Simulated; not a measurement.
**CH7BClNO: two geometries relaxed**

Aim: relax the geometries before and after the reaction (ligand exchange), and see whether they are two minima and how far apart in energy. Meant to form: B1–O7, H12–N2; to break: B1–N2, H12–O7. The start is a guess near the saddle point, from which both ends are pulled out.

All numbers below are computed with an electronic-structure code (RHF/6-31G*).

## Step 1: The starting structure

Bond lengths: N2–H3 1.060 Å, N2–H4 1.060 Å, B1–H5 1.190 Å, B1–Cl6 1.860 Å, B1–O7 1.710 Å, O7–C8 1.420 Å, C8–H9 1.110 Å, C8–H10 1.110 Å, C8–H11 1.110 Å, N2–H12 1.135 Å. Angles: H3–N2–H4 120.0°, H3–N2–H12 97.7°, H4–N2–H12 98.8°, H5–B1–Cl6 120.0°, H5–B1–O7 114.2°, Cl6–B1–O7 84.6°, B1–O7–C8 125.0°, O7–C8–H9 109.5°, O7–C8–H10 109.5°, O7–C8–H11 109.5°, H9–C8–H10 109.4°, H9–C8–H11 109.4°, H10–C8–H11 109.4°.

Coordinates:

```xyz
12

B     0.0000    0.0000    0.0000
N     0.0000    0.0000    1.9000
H    -0.8770   -0.2713    2.4300
H     0.8770    0.2713    2.4300
H     1.0305    0.0000   -0.5950
Cl   -1.6108    0.0000   -0.9300
O    -0.4975    1.5446    0.5392
C    -1.7510    2.1445    0.2471
H    -2.3922    1.4181   -0.2945
H    -2.2486    2.4428    1.1934
H    -1.5934    3.0423   -0.3864
H    -0.3332    1.0344    1.5734
```

## Step 2: A restrained relaxation towards end A

Springs on the bonds that form and break draw the guess towards this end; the thresholds are loose.

File input.yaml:

```yaml
crystal:
  periodic: [false, false, false]
  atoms:
    - { symbol: B, position_ang: [0.0, 0.0, 0.0] }
    - { symbol: "N", position_ang: [0.0, 0.0, 1.9] }
    - { symbol: H, position_ang: [-0.877, -0.2713, 2.43] }
    - { symbol: H, position_ang: [0.877, 0.2713, 2.43] }
    - { symbol: H, position_ang: [1.0305, 0.0, -0.595] }
    - { symbol: Cl, position_ang: [-1.6108, 0.0, -0.93] }
    - { symbol: O, position_ang: [-0.4975, 1.5446, 0.5392] }
    - { symbol: C, position_ang: [-1.751, 2.1445, 0.2471] }
    - { symbol: H, position_ang: [-2.3922, 1.4181, -0.2945] }
    - { symbol: H, position_ang: [-2.2486, 2.4428, 1.1934] }
    - { symbol: H, position_ang: [-1.5934, 3.0423, -0.3864] }
    - { symbol: H, position_ang: [-0.3332, 1.0344, 1.5734] }
basis:
  gaussian: { orbitals: "6-31G*" }
hamiltonian:
  xc: hf
relax:
  f_tol: 0.15
  max_steps: 25
  restrain:
    - { distance: [0, 6], at: 2.61, k: 30.0 }
    - { distance: [11, 1], at: 2.26, k: 30.0 }
    - { distance: [0, 1], at: 1.55, k: 30.0 }
    - { distance: [11, 6], at: 1.01, k: 30.0 }
```

Started as:

```
$ dft run input.yaml --threads 1 --pin off --max-ram 2048MiB --backend cpu --events-out ev --progress --plain --runs-dir out
```

Standard output, cut to the lines that bear on the results:

```text
Warning: RAYON_NUM_THREADS=1 ignored (pool sized by the plan → 1); use --threads N
[...]
Functional definition: HF
[...]
1057 factors; integrals over basis functions are off by at most 3.8e-4 eV
[...]
mean field -17830.78524863 eV, -655.2692717467 hartree, gradient 1.6e-5 eV, S^2 0.000000; 0 other end points of the search recorded, 0 dependent functions left out
[...]
reference -17830.78524863 eV, -655.2692717467 hartree; 25, 25 occupied and 68, 68 virtual orbitals, 1057 factors
relax step   1: F+E_penalty+E_count = -17830.78524863 eV  Δ(F+E_penalty+E_count) = +0.000e0 eV  max|allowed force component| = 7.606e0 eV/Å  E_restraint = 33.34028107 eV  max|allowed force component, restraints' pulls added| = 3.240e1 eV/Å  Δτ_max = 0.0000 Å  (35 SCF iters, accepted)
[...]
relax step   4: F+E_penalty+E_count = -17834.17579430 eV  Δ(F+E_penalty+E_count) = -1.329e0 eV  max|allowed force component| = 2.859e0 eV/Å  E_restraint = 0.65001589 eV  max|allowed force component, restraints' pulls added| = 4.319e0 eV/Å  Δτ_max = 0.1946 Å  (33 SCF iters, accepted)
[...]
relax step   7: F+E_penalty+E_count = -17836.34571933 eV  Δ(F+E_penalty+E_count) = -2.457e-1 eV  max|allowed force component| = 2.242e0 eV/Å  E_restraint = 0.11950785 eV  max|allowed force component, restraints' pulls added| = 4.457e-1 eV/Å  Δτ_max = 0.1982 Å  (32 SCF iters, accepted)
[...]
  distance H 11 - N 1 = 2.2628 Å
  distance B 0 - N 1 = 1.4679 Å
  distance H 11 - O 6 = 0.9691 Å
1059 factors; integrals over basis functions are off by at most 6.2e-4 eV
[...]
mean field -17836.50878446 eV, -655.4796078091 hartree, gradient 1.2e-5 eV, S^2 0.000000; 1 other end points of the search recorded, 0 dependent functions left out
[...]
reference -17836.50878446 eV, -655.4796078091 hartree; 25, 25 occupied and 68, 68 virtual orbitals, 1059 factors
Total energy: -17836.50878446 eV, -655.4796078091 hartree
Atom 0 at     0.164139    -0.345654     0.255135 Å, force     0.066146    -0.306399     2.299991 eV/Å
Atom 1 at     0.117930    -0.454007     1.718350 Å, force     0.098431     0.104217    -2.479006 eV/Å
Atom 2 at    -0.582207    -0.993413     2.176339 Å, force    -0.018265    -0.054893     0.049387 eV/Å
Atom 3 at     0.937600    -0.297448     2.261395 Å, force     0.023810     0.010931     0.023315 eV/Å
Atom 4 at     1.107085     0.086012    -0.308555 Å, force    -0.072315    -0.068318     0.065053 eV/Å
Atom 5 at    -1.193700    -1.017169    -0.683373 Å, force     0.026807     0.025144     0.032961 eV/Å
Atom 6 at    -0.630984     2.129553     0.554623 Å, force    -0.135877    -0.376058     1.027902 eV/Å
Atom 7 at    -1.913350     2.612416     0.252785 Å, force    -0.000069     0.008709     0.012275 eV/Å
Atom 8 at    -2.581345     1.814081    -0.053953 Å, force    -0.006941    -0.012809    -0.004317 eV/Å
Atom 9 at    -2.351732     3.127997     1.101431 Å, force    -0.024862     0.060820     0.004460 eV/Å
Atom 10 at    -1.816079     3.315756    -0.562580 Å, force     0.018887    -0.018324    -0.009390 eV/Å
Atom 11 at    -0.653557     1.648576     1.395603 Å, force     0.024248     0.626981    -1.022631 eV/Å
Dipole moment:    -0.024938    -0.001504     0.638686 e Å
```

Run time: 17 s. Hardware: 1 thread of AMD EPYC 9R45 (Zen 5), shared host; peak memory 0.19 GiB.

Relaxation path:

| step | energy from step 1 (eV) | largest force component (eV/Å) |
| --- | --- | --- |
| 1 | 0.0000 | 7.6057 |
| 2 | -1.2394 | 4.7320 |
| 3 | -2.0618 | 3.9784 |
| 4 | -3.3905 | 2.8591 |
| 5 | -4.6690 | 1.7521 |
| 6 | -5.3148 | 2.0942 |
| 7 | -5.5605 | 2.2424 |
| 8 | -5.6409 | 2.5087 |
| 9 | -5.6531 | 2.3696 |
| 10 | -5.6943 | 2.4045 |
| 11 | -5.7101 | 2.4831 |
| 12 | -5.7235 | 2.4790 |

Step 1 is the start. Energies and forces in the table leave out the springs, which the log lists apart; the run stops on the force with the springs' pull added.

After: Bond lengths: B1–N2 1.468 Å, N2–H3 0.995 Å, N2–H4 0.996 Å, B1–H5 1.180 Å, B1–Cl6 1.782 Å, O7–C8 1.403 Å, C8–H9 1.085 Å, C8–H10 1.085 Å, C8–H11 1.081 Å, O7–H12 0.969 Å. Angles: B1–N2–H3 121.4°, B1–N2–H4 120.4°, H3–N2–H4 114.4°, N2–B1–H5 121.9°, N2–B1–Cl6 118.2°, H5–B1–Cl6 119.7°, O7–C8–H9 111.7°, O7–C8–H10 111.4°, O7–C8–H11 107.7°, H9–C8–H10 108.8°, H9–C8–H11 108.7°, H10–C8–H11 108.5°, C8–O7–H12 109.6°.

Pairs that crossed the distance rule for bonds on the way: came closer B1–N2, O7–H12; moved apart B1–O7, N2–H12.

## Step 3: Pulling towards end B

Springs on the bonds that form and break draw the guess towards this end; the thresholds are loose.

Changes to input.yaml since step 2:

```diff
@@ -23,5 +23,5 @@
   restrain:
-    - { distance: [0, 6], at: 2.61, k: 30.0 }
-    - { distance: [11, 1], at: 2.26, k: 30.0 }
-    - { distance: [0, 1], at: 1.55, k: 30.0 }
-    - { distance: [11, 6], at: 1.01, k: 30.0 }
+    - { distance: [0, 6], at: 1.41, k: 30.0 }
+    - { distance: [11, 1], at: 1.06, k: 30.0 }
+    - { distance: [0, 1], at: 2.75, k: 30.0 }
+    - { distance: [11, 6], at: 2.21, k: 30.0 }
```

Started as:

```
$ dft run input.yaml --threads 1 --pin off --max-ram 2048MiB --backend cpu --events-out ev --progress --plain --runs-dir out
```

Standard output:

```text
Warning: RAYON_NUM_THREADS=1 ignored (pool sized by the plan → 1); use --threads N
The last accepted step is kept in <dir> (removed where the run ends without a failure and the disk answers)
Engine: dft, x86_64-unknown-linux-gnu
[... 1 set-up line as earlier in the session ...]
  exchange = exact_x
  correlation = 0
1057 factors; integrals over basis functions are off by at most 3.8e-4 eV
mean field evaluation 1: about -17827.2878 eV, gradient 3.7e1 eV
mean field evaluation 2: about -17827.3938 eV, gradient 3.7e1 eV
mean field evaluation 4: about -17830.7303 eV, gradient 3.9e0 eV
mean field evaluation 8: about -17830.7852 eV, gradient 9.6e-2 eV
mean field -17830.78524863 eV, -655.2692717467 hartree, gradient 1.6e-5 eV, S^2 0.000000; 0 other end points of the search recorded, 0 dependent functions left out
the calculation of the forces begins
reference -17830.78524863 eV, -655.2692717467 hartree; 25, 25 occupied and 68, 68 virtual orbitals, 1057 factors
relax step   1: F+E_penalty+E_count = -17830.78524863 eV  Δ(F+E_penalty+E_count) = +0.000e0 eV  max|allowed force component| = 7.606e0 eV/Å  E_restraint = 28.65632683 eV  max|allowed force component, restraints' pulls added| = 3.327e1 eV/Å  Δτ_max = 0.0000 Å  (35 SCF iters, accepted)
  distance B 0 - O 6 = 1.7100 Å
  distance H 11 - N 1 = 1.1348 Å
  distance B 0 - N 1 = 1.9000 Å
  distance H 11 - O 6 = 1.1648 Å
these checks for a lower state are left out or cut short: starts, cluster_reference, orbital_swaps, neighbouring_geometries, increment
1057 factors; integrals over basis functions are off by at most 4.3e-4 eV
mean field evaluation 16: about -17832.6983 eV, gradient 3.8e-1 eV
mean field -17832.69863417 eV, -655.3395873685 hartree, gradient 1.5e-5 eV, S^2 0.000000; 0 other end points of the search recorded, 0 dependent functions left out
the calculation of the forces begins
reference -17832.69863417 eV, -655.3395873685 hartree; 25, 25 occupied and 68, 68 virtual orbitals, 1057 factors
relax step   2: F+E_penalty+E_count = -17832.69863417 eV  Δ(F+E_penalty+E_count) = -1.913e0 eV  max|allowed force component| = 5.425e0 eV/Å  E_restraint = 12.70197942 eV  max|allowed force component, restraints' pulls added| = 2.165e1 eV/Å  Δτ_max = 0.1947 Å  (40 SCF iters, accepted)
  distance B 0 - O 6 = 1.6074 Å
  distance H 11 - N 1 = 1.0872 Å
  distance B 0 - N 1 = 2.2001 Å
  distance H 11 - O 6 = 1.4996 Å
these checks for a lower state are left out or cut short: starts, cluster_reference, orbital_swaps, neighbouring_geometries, increment
1057 factors; integrals over basis functions are off by at most 3.6e-4 eV
mean field -17833.98902069 eV, -655.3870081983 hartree, gradient 1.2e-5 eV, S^2 0.000000; 0 other end points of the search recorded, 0 dependent functions left out
the calculation of the forces begins
reference -17833.98902069 eV, -655.3870081983 hartree; 25, 25 occupied and 68, 68 virtual orbitals, 1057 factors
relax step   3: F+E_penalty+E_count = -17833.98902069 eV  Δ(F+E_penalty+E_count) = -1.290e0 eV  max|allowed force component| = 4.820e0 eV/Å  E_restraint = 3.61434723 eV  max|allowed force component, restraints' pulls added| = 1.048e1 eV/Å  Δτ_max = 0.1986 Å  (38 SCF iters, accepted)
  distance B 0 - O 6 = 1.4708 Å
  distance H 11 - N 1 = 0.9909 Å
  distance B 0 - N 1 = 2.4454 Å
  distance H 11 - O 6 = 1.8362 Å
these checks for a lower state are left out or cut short: starts, cluster_reference, orbital_swaps, neighbouring_geometries, increment
1057 factors; integrals over basis functions are off by at most 4.9e-4 eV
mean field evaluation 32: about -17835.2994 eV, gradient 1.5e-3 eV
mean field -17835.29941152 eV, -655.4351641732 hartree, gradient 3.0e-5 eV, S^2 0.000000; 0 other end points of the search recorded, 0 dependent functions left out
the calculation of the forces begins
reference -17835.29941152 eV, -655.4351641732 hartree; 25, 25 occupied and 68, 68 virtual orbitals, 1057 factors
relax step   4: F+E_penalty+E_count = -17835.29941152 eV  Δ(F+E_penalty+E_count) = -1.310e0 eV  max|allowed force component| = 2.718e0 eV/Å  E_restraint = 0.46772845 eV  max|allowed force component, restraints' pulls added| = 2.754e0 eV/Å  Δτ_max = 0.1949 Å  (31 SCF iters, accepted)
  distance B 0 - O 6 = 1.3649 Å
  distance H 11 - N 1 = 0.9959 Å
  distance B 0 - N 1 = 2.6575 Å
  distance H 11 - O 6 = 2.0816 Å
these checks for a lower state are left out or cut short: starts, cluster_reference, orbital_swaps, neighbouring_geometries, increment
1057 factors; integrals over basis functions are off by at most 4.9e-4 eV
mean field -17836.37066036 eV, -655.4745318421 hartree, gradient 1.7e-5 eV, S^2 0.000000; 0 other end points of the search recorded, 0 dependent functions left out
the calculation of the forces begins
reference -17836.37066036 eV, -655.4745318421 hartree; 25, 25 occupied and 68, 68 virtual orbitals, 1057 factors
relax step   5: F+E_penalty+E_count = -17836.37066036 eV  Δ(F+E_penalty+E_count) = -1.071e0 eV  max|allowed force component| = 2.378e0 eV/Å  E_restraint = 0.03136802 eV  max|allowed force component, restraints' pulls added| = 1.452e0 eV/Å  Δτ_max = 0.1949 Å  (32 SCF iters, accepted)
  distance B 0 - O 6 = 1.3810 Å
  distance H 11 - N 1 = 1.0301 Å
  distance B 0 - N 1 = 2.7340 Å
  distance H 11 - O 6 = 2.1999 Å
these checks for a lower state are left out or cut short: starts, cluster_reference, orbital_swaps, neighbouring_geometries, increment
1057 factors; integrals over basis functions are off by at most 5.6e-4 eV
mean field -17836.76771059 eV, -655.4891231687 hartree, gradient 1.8e-5 eV, S^2 0.000000; 0 other end points of the search recorded, 0 dependent functions left out
the calculation of the forces begins
reference -17836.76771059 eV, -655.4891231687 hartree; 25, 25 occupied and 68, 68 virtual orbitals, 1057 factors
relax step   6: F+E_penalty+E_count = -17836.76771059 eV  Δ(F+E_penalty+E_count) = -3.971e-1 eV  max|allowed force component| = 1.418e0 eV/Å  E_restraint = 0.05854901 eV  max|allowed force component, restraints' pulls added| = 9.029e-1 eV/Å  Δτ_max = 0.1929 Å  (32 SCF iters, accepted)
  distance B 0 - O 6 = 1.3569 Å
  distance H 11 - N 1 = 1.0326 Å
  distance B 0 - N 1 = 2.7482 Å
  distance H 11 - O 6 = 2.2280 Å
these checks for a lower state are left out or cut short: starts, cluster_reference, orbital_swaps, neighbouring_geometries, increment
1057 factors; integrals over basis functions are off by at most 4.9e-4 eV
mean field -17836.72136848 eV, -655.4874201277 hartree, gradient 2.4e-5 eV, S^2 0.000000; 0 other end points of the search recorded, 0 dependent functions left out
the calculation of the forces begins
reference -17836.72136848 eV, -655.4874201277 hartree; 25, 25 occupied and 68, 68 virtual orbitals, 1057 factors
relax step   7: F+E_penalty+E_count = -17836.72136848 eV  Δ(F+E_penalty+E_count) = +4.634e-2 eV  max|allowed force component| = 2.161e0 eV/Å  E_restraint = 0.03303862 eV  max|allowed force component, restraints' pulls added| = 1.662e0 eV/Å  Δτ_max = 0.1943 Å  (30 SCF iters, rejected (line search))
  distance B 0 - O 6 = 1.3700 Å
  distance H 11 - N 1 = 1.0502 Å
  distance B 0 - N 1 = 2.7536 Å
  distance H 11 - O 6 = 2.2322 Å
these checks for a lower state are left out or cut short: starts, cluster_reference, orbital_swaps, neighbouring_geometries, increment
1057 factors; integrals over basis functions are off by at most 5.0e-4 eV
mean field -17836.82169579 eV, -655.4911070884 hartree, gradient 1.6e-5 eV, S^2 0.000000; 0 other end points of the search recorded, 0 dependent functions left out
the calculation of the forces begins
reference -17836.82169579 eV, -655.4911070884 hartree; 25, 25 occupied and 68, 68 virtual orbitals, 1057 factors
relax step   8: F+E_penalty+E_count = -17836.82169579 eV  Δ(F+E_penalty+E_count) = -5.399e-2 eV  max|allowed force component| = 1.202e0 eV/Å  E_restraint = 0.05393882 eV  max|allowed force component, restraints' pulls added| = 2.545e-1 eV/Å  Δτ_max = 0.0971 Å  (32 SCF iters, accepted)
  distance B 0 - O 6 = 1.3650 Å
  distance H 11 - N 1 = 1.0222 Å
  distance B 0 - N 1 = 2.7462 Å
  distance H 11 - O 6 = 2.2213 Å
these checks for a lower state are left out or cut short: starts, cluster_reference, orbital_swaps, neighbouring_geometries, increment
1057 factors; integrals over basis functions are off by at most 5.1e-4 eV
mean field evaluation 64: about -17836.6095 eV, gradient 5.2e0 eV
mean field -17836.82179522 eV, -655.4911107424 hartree, gradient 1.5e-5 eV, S^2 0.000000; 0 other end points of the search recorded, 0 dependent functions left out
the calculation of the forces begins
reference -17836.82179522 eV, -655.4911107424 hartree; 25, 25 occupied and 68, 68 virtual orbitals, 1057 factors
relax step   9: F+E_penalty+E_count = -17836.82179522 eV  Δ(F+E_penalty+E_count) = -9.943e-5 eV  max|allowed force component| = 1.193e0 eV/Å  E_restraint = 0.04547537 eV  max|allowed force component, restraints' pulls added| = 1.169e-1 eV/Å  Δτ_max = 0.1000 Å  (32 SCF iters, accepted)
  distance B 0 - O 6 = 1.3675 Å
  distance H 11 - N 1 = 1.0264 Å
  distance B 0 - N 1 = 2.7480 Å
  distance H 11 - O 6 = 2.2196 Å
1057 factors; integrals over basis functions are off by at most 5.1e-4 eV
mean field -17836.82179522 eV, -655.4911107424 hartree, gradient 1.5e-5 eV, S^2 0.000000; 1 other end points of the search recorded, 0 dependent functions left out
the calculation of the forces begins
reference -17836.82179522 eV, -655.4911107424 hartree; 25, 25 occupied and 68, 68 virtual orbitals, 1057 factors
Total energy: -17836.82179522 eV, -655.4911107424 hartree
Atom 0 at    -0.200329     0.468497    -0.460134 Å, force    -0.331525     1.192597     0.510840 eV/Å
Atom 1 at    -0.040938    -0.079354     2.227954 Å, force    -0.101509     1.061380    -0.211453 eV/Å
Atom 2 at    -0.716522    -0.334521     2.924163 Å, force     0.016261     0.016263    -0.014339 eV/Å
Atom 3 at     0.870493    -0.226635     2.620150 Å, force    -0.022140    -0.008734    -0.002963 eV/Å
Atom 4 at     0.929473     0.157218    -0.530286 Å, force     0.085079    -0.015709    -0.037231 eV/Å
Atom 5 at    -1.426491    -0.645274    -1.119050 Å, force     0.005373     0.008511    -0.018139 eV/Å
Atom 6 at    -0.510769     1.718775    -0.001327 Å, force     0.123765    -1.167956    -0.728813 eV/Å
Atom 7 at    -1.797349     2.287090     0.080735 Å, force     0.090373     0.113978    -0.048426 eV/Å
Atom 8 at    -2.551137     1.668771    -0.382641 Å, force     0.014229    -0.010955     0.004546 eV/Å
Atom 9 at    -2.047763     2.437054     1.123279 Å, force    -0.025750    -0.008128     0.016395 eV/Å
Atom 10 at    -1.768494     3.250429    -0.412919 Å, force    -0.024302    -0.031826     0.032449 eV/Å
Atom 11 at    -0.136373     0.924648     2.037277 Å, force     0.170145    -1.149420     0.497134 eV/Å
Dipole moment:    -0.074021     0.425024     0.507845 e Å
```

Wall time 13 s (1 thread of AMD EPYC 9R45 (Zen 5), shared host); peak memory 0.19 GiB.

Relaxation path:

| step | energy from step 1 (eV) | largest force component (eV/Å) |
| --- | --- | --- |
| 1 | 0.0000 | 7.6057 |
| 2 | -1.9134 | 5.4246 |
| 3 | -3.2038 | 4.8201 |
| 4 | -4.5142 | 2.7177 |
| 5 | -5.5854 | 2.3782 |
| 6 | -5.9825 | 1.4178 |
| 7x | -5.9361 | 2.1609 |
| 8 | -6.0364 | 1.2024 |
| 9 | -6.0365 | 1.1926 |

Step 1 is the start. 1 step was tried and not accepted (7; marked x where the table lists them). Energies and forces in the table leave out the springs, which the log lists apart; the run stops on the force with the springs' pull added.

After: Bond lengths: N2–H3 1.003 Å, N2–H4 1.003 Å, B1–H5 1.174 Å, B1–Cl6 1.783 Å, B1–O7 1.368 Å, O7–C8 1.409 Å, C8–H9 1.079 Å, C8–H10 1.083 Å, C8–H11 1.083 Å, N2–H12 1.026 Å. Angles: H3–N2–H4 107.7°, H3–N2–H12 108.4°, H4–N2–H12 107.5°, H5–B1–Cl6 118.3°, H5–B1–O7 118.7°, Cl6–B1–O7 122.6°, B1–O7–C8 126.6°, O7–C8–H9 112.4°, O7–C8–H10 108.9°, O7–C8–H11 107.9°, H9–C8–H10 109.3°, H9–C8–H11 109.4°, H10–C8–H11 108.8°.

## Step 4: Relaxing end B

It starts where the restrained run ended.

File input.yaml:

```yaml
crystal:
  periodic: [false, false, false]
  atoms:
    - { symbol: B, position_ang: [-0.200329, 0.468497, -0.460134] }
    - { symbol: "N", position_ang: [-0.040938, -0.079354, 2.227954] }
    - { symbol: H, position_ang: [-0.716522, -0.334521, 2.924163] }
    - { symbol: H, position_ang: [0.870493, -0.226635, 2.62015] }
    - { symbol: H, position_ang: [0.929473, 0.157218, -0.530286] }
    - { symbol: Cl, position_ang: [-1.426491, -0.645274, -1.11905] }
    - { symbol: O, position_ang: [-0.510769, 1.718775, -0.001327] }
    - { symbol: C, position_ang: [-1.797349, 2.28709, 0.080735] }
    - { symbol: H, position_ang: [-2.551137, 1.668771, -0.382641] }
    - { symbol: H, position_ang: [-2.047763, 2.437054, 1.123279] }
    - { symbol: H, position_ang: [-1.768494, 3.250429, -0.412919] }
    - { symbol: H, position_ang: [-0.136373, 0.924648, 2.037277] }
basis:
  gaussian: { orbitals: "6-31G*" }
hamiltonian:
  xc: hf
relax:
  f_tol: 0.03
  max_steps: 50
output:
  orbitals: {}
```

Started as:

```
$ dft run input.yaml --threads 1 --pin off --max-ram 2048MiB --backend cpu --events-out ev --progress --plain --runs-dir out
```

Standard output, cut to the lines that bear on the results:

```text
Warning: RAYON_NUM_THREADS=1 ignored (pool sized by the plan → 1); use --threads N
[...]
[... 1 set-up line as earlier in the session ...]
[...]
1054 factors; integrals over basis functions are off by at most 3.8e-4 eV
[...]
mean field -17836.82181000 eV, -655.4911112854 hartree, gradient 9.2e-6 eV, S^2 0.000000; 0 other end points of the search recorded, 0 dependent functions left out
[...]
reference -17836.82181000 eV, -655.4911112854 hartree; 25, 25 occupied and 68, 68 virtual orbitals, 1054 factors
relax step   1: F+E_penalty+E_count = -17836.82181000 eV  Δ(F+E_penalty+E_count) = +0.000e0 eV  max|allowed force component| = 1.193e0 eV/Å  Δτ_max = 0.0000 Å  (33 SCF iters, accepted)
[...]
relax step   4: F+E_penalty+E_count = -17836.93158535 eV  Δ(F+E_penalty+E_count) = -1.769e-2 eV  max|allowed force component| = 1.064e0 eV/Å  Δτ_max = 0.1996 Å  (32 SCF iters, accepted)
[...]
relax step   7: F+E_penalty+E_count = -17836.98738982 eV  Δ(F+E_penalty+E_count) = -1.178e-2 eV  max|allowed force component| = 2.253e-1 eV/Å  Δτ_max = 0.0415 Å  (33 SCF iters, accepted)
[...]
relax step  10: F+E_penalty+E_count = -17837.01161606 eV  Δ(F+E_penalty+E_count) = -1.180e-2 eV  max|allowed force component| = 2.364e-1 eV/Å  Δτ_max = 0.0850 Å  (32 SCF iters, accepted)
[...]
relax step  11: F+E_penalty+E_count = -17837.02246971 eV  Δ(F+E_penalty+E_count) = -1.085e-2 eV  max|allowed force component| = 1.827e-1 eV/Å  Δτ_max = 0.0966 Å  (33 SCF iters, accepted)
[...]
relax step  12: F+E_penalty+E_count = -17837.04889373 eV  Δ(F+E_penalty+E_count) = -2.642e-2 eV  max|allowed force component| = 4.774e-1 eV/Å  Δτ_max = 0.1950 Å  (32 SCF iters, accepted)
[...]
1054 factors; integrals over basis functions are off by at most 7.6e-4 eV
mean field -17837.13131333 eV, -655.5024853231 hartree, gradient 2.4e-5 eV, S^2 0.000000; 0 other end points of the search recorded, 0 dependent functions left out
[...]
reference -17837.13131333 eV, -655.5024853231 hartree; 25, 25 occupied and 68, 68 virtual orbitals, 1054 factors
```

(Continued in part 2 of 2.)
